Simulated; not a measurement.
# Ta13N8O8: the cost of one run

Computed with an electronic-structure code (DFT PBE, scalar-relativistic, plane waves, PAW, unless a step's input says otherwise).

## 1. The system as given

It takes space group P1 (No. 1, triclinic). The conventional cell has a = 7.621 Å, b = 7.621 Å, c = 7.621 Å, α = 109.47°, β = 109.47°, γ = 109.47°. Ta (site symmetry 1) has 2 N at 2.20 Å and 4 O at 2.20 Å as nearest neighbours. Around Ta (site symmetry 1) lie 3 N at 2.20 Å and 3 O at 2.20 Å. Ta (site symmetry 1) has 4 N at 2.20 Å and 2 O at 2.20 Å as nearest neighbours. Ta (site symmetry 1) has 4 O at 2.20 Å and 2 N at 2.20 Å as nearest neighbours. Around Ta (site symmetry 1) lie 5 N at 2.20 Å and 1 O at 2.20 Å. Only part of the 29 independent sites is listed.

Coordinates:

```cif
data_structure
_symmetry_space_group_name_H-M 'P1'
_symmetry_Int_Tables_number 1
_cell_length_a 7.6210
_cell_length_b 7.6210
_cell_length_c 7.6210
_cell_angle_alpha 109.471
_cell_angle_beta 109.471
_cell_angle_gamma 109.471
_cell_volume 340.74
loop_
_atom_site_label
_atom_site_type_symbol
_atom_site_symmetry_multiplicity
_atom_site_Wyckoff_symbol
_atom_site_fract_x
_atom_site_fract_y
_atom_site_fract_z
_atom_site_occupancy
Ta1 Ta 1 a 0.00000 0.25000 0.75000 1
Ta2 Ta 1 a 0.00000 0.50000 0.50000 1
Ta3 Ta 1 a 0.00000 0.75000 0.25000 1
Ta4 Ta 1 a 0.25000 0.00000 0.75000 1
Ta5 Ta 1 a 0.25000 0.25000 0.50000 1
Ta6 Ta 1 a 0.25000 0.50000 0.25000 1
Ta7 Ta 1 a 0.50000 0.75000 0.75000 1
Ta8 Ta 1 a 0.50000 0.00000 0.50000 1
Ta9 Ta 1 a 0.50000 0.25000 0.25000 1
Ta10 Ta 1 a 0.75000 0.50000 0.75000 1
Ta11 Ta 1 a 0.50000 0.50000 0.00000 1
Ta12 Ta 1 a 0.75000 0.00000 0.25000 1
Ta13 Ta 1 a 0.75000 0.25000 0.00000 1
N1 N 1 a 0.50000 0.75000 0.25000 1
N2 N 1 a 0.50000 0.25000 0.75000 1
N3 N 1 a 0.75000 0.50000 0.25000 1
N4 N 1 a 0.75000 0.00000 0.75000 1
N5 N 1 a 0.00000 0.25000 0.25000 1
N6 N 1 a 0.00000 0.50000 0.00000 1
N7 N 1 a 0.25000 0.00000 0.25000 1
N8 N 1 a 0.25000 0.75000 0.50000 1
O1 O 1 a 0.50000 0.00000 0.00000 1
O2 O 1 a 0.50000 0.50000 0.50000 1
O3 O 1 a 0.75000 0.75000 0.00000 1
O4 O 1 a 0.75000 0.25000 0.50000 1
O5 O 1 a 0.00000 0.75000 0.75000 1
O6 O 1 a 0.00000 0.00000 0.50000 1
O7 O 1 a 0.25000 0.25000 0.00000 1
O8 O 1 a 0.25000 0.50000 0.75000 1
```

## 2. Relaxing cell and atoms: Ta13N8O8 defect cell, no spin

Contents of input.yaml:

```yaml
crystal:
  lattice:
    - [-4.4, 4.4, 4.4]
    - [4.4, -4.4, 4.4]
    - [4.4, 4.4, -4.4]
  atoms:
    - { symbol: Ta, position: [0.0, 0.25, 0.75] }
    - { symbol: Ta, position: [0.0, 0.5, 0.5] }
    - { symbol: Ta, position: [0.0, 0.75, 0.25] }
    - { symbol: Ta, position: [0.25, 0.0, 0.75] }
    - { symbol: Ta, position: [0.25, 0.25, 0.5] }
    - { symbol: Ta, position: [0.25, 0.5, 0.25] }
    - { symbol: Ta, position: [0.5, 0.75, 0.75] }
    - { symbol: Ta, position: [0.5, 0.0, 0.5] }
    - { symbol: Ta, position: [0.5, 0.25, 0.25] }
    - { symbol: Ta, position: [0.75, 0.5, 0.75] }
    - { symbol: Ta, position: [0.5, 0.5, 0.0] }
    - { symbol: Ta, position: [0.75, 0.0, 0.25] }
    - { symbol: Ta, position: [0.75, 0.25, 0.0] }
    - { symbol: "N", position: [0.5, 0.75, 0.25] }
    - { symbol: "N", position: [0.5, 0.25, 0.75] }
    - { symbol: "N", position: [0.75, 0.5, 0.25] }
    - { symbol: "N", position: [0.75, 0.0, 0.75] }
    - { symbol: "N", position: [0.0, 0.25, 0.25] }
    - { symbol: "N", position: [0.0, 0.5, 0.0] }
    - { symbol: "N", position: [0.25, 0.0, 0.25] }
    - { symbol: "N", position: [0.25, 0.75, 0.5] }
    - { symbol: O, position: [0.5, 0.0, 0.0] }
    - { symbol: O, position: [0.5, 0.5, 0.5] }
    - { symbol: O, position: [0.75, 0.75, 0.0] }
    - { symbol: O, position: [0.75, 0.25, 0.5] }
    - { symbol: O, position: [0.0, 0.75, 0.75] }
    - { symbol: O, position: [0.0, 0.0, 0.5] }
    - { symbol: O, position: [0.25, 0.25, 0.0] }
    - { symbol: O, position: [0.25, 0.5, 0.75] }
scf:
  occupations: { method: gaussian, width: 0.1 }
output:
  forces: true
  stress: false
  eigenvalues: true
  write_density: true
  write_potential: true
  elf: true
  volumetric_format: npy
hamiltonian:
  xc: pbe
relax:
  f_tol: 0.01
  max_steps: 60
  cell: { stress_tol: 0.05 }
kpoints:
  mp_grid: { grid: [6, 6, 6] }
```

On the command line:

```sh
$ dft run input.yaml --threads 8 --pin off --max-ram 14336MiB --backend cpu --events-out ev --progress --plain --runs-dir out
```

**Question.** How long does this run take on 8 threads of Intel Xeon Platinum 8375C at 2.90GHz (Ice Lake), shared host, and how much memory does it need?

About 62 min, with a peak of 5.6 GiB.
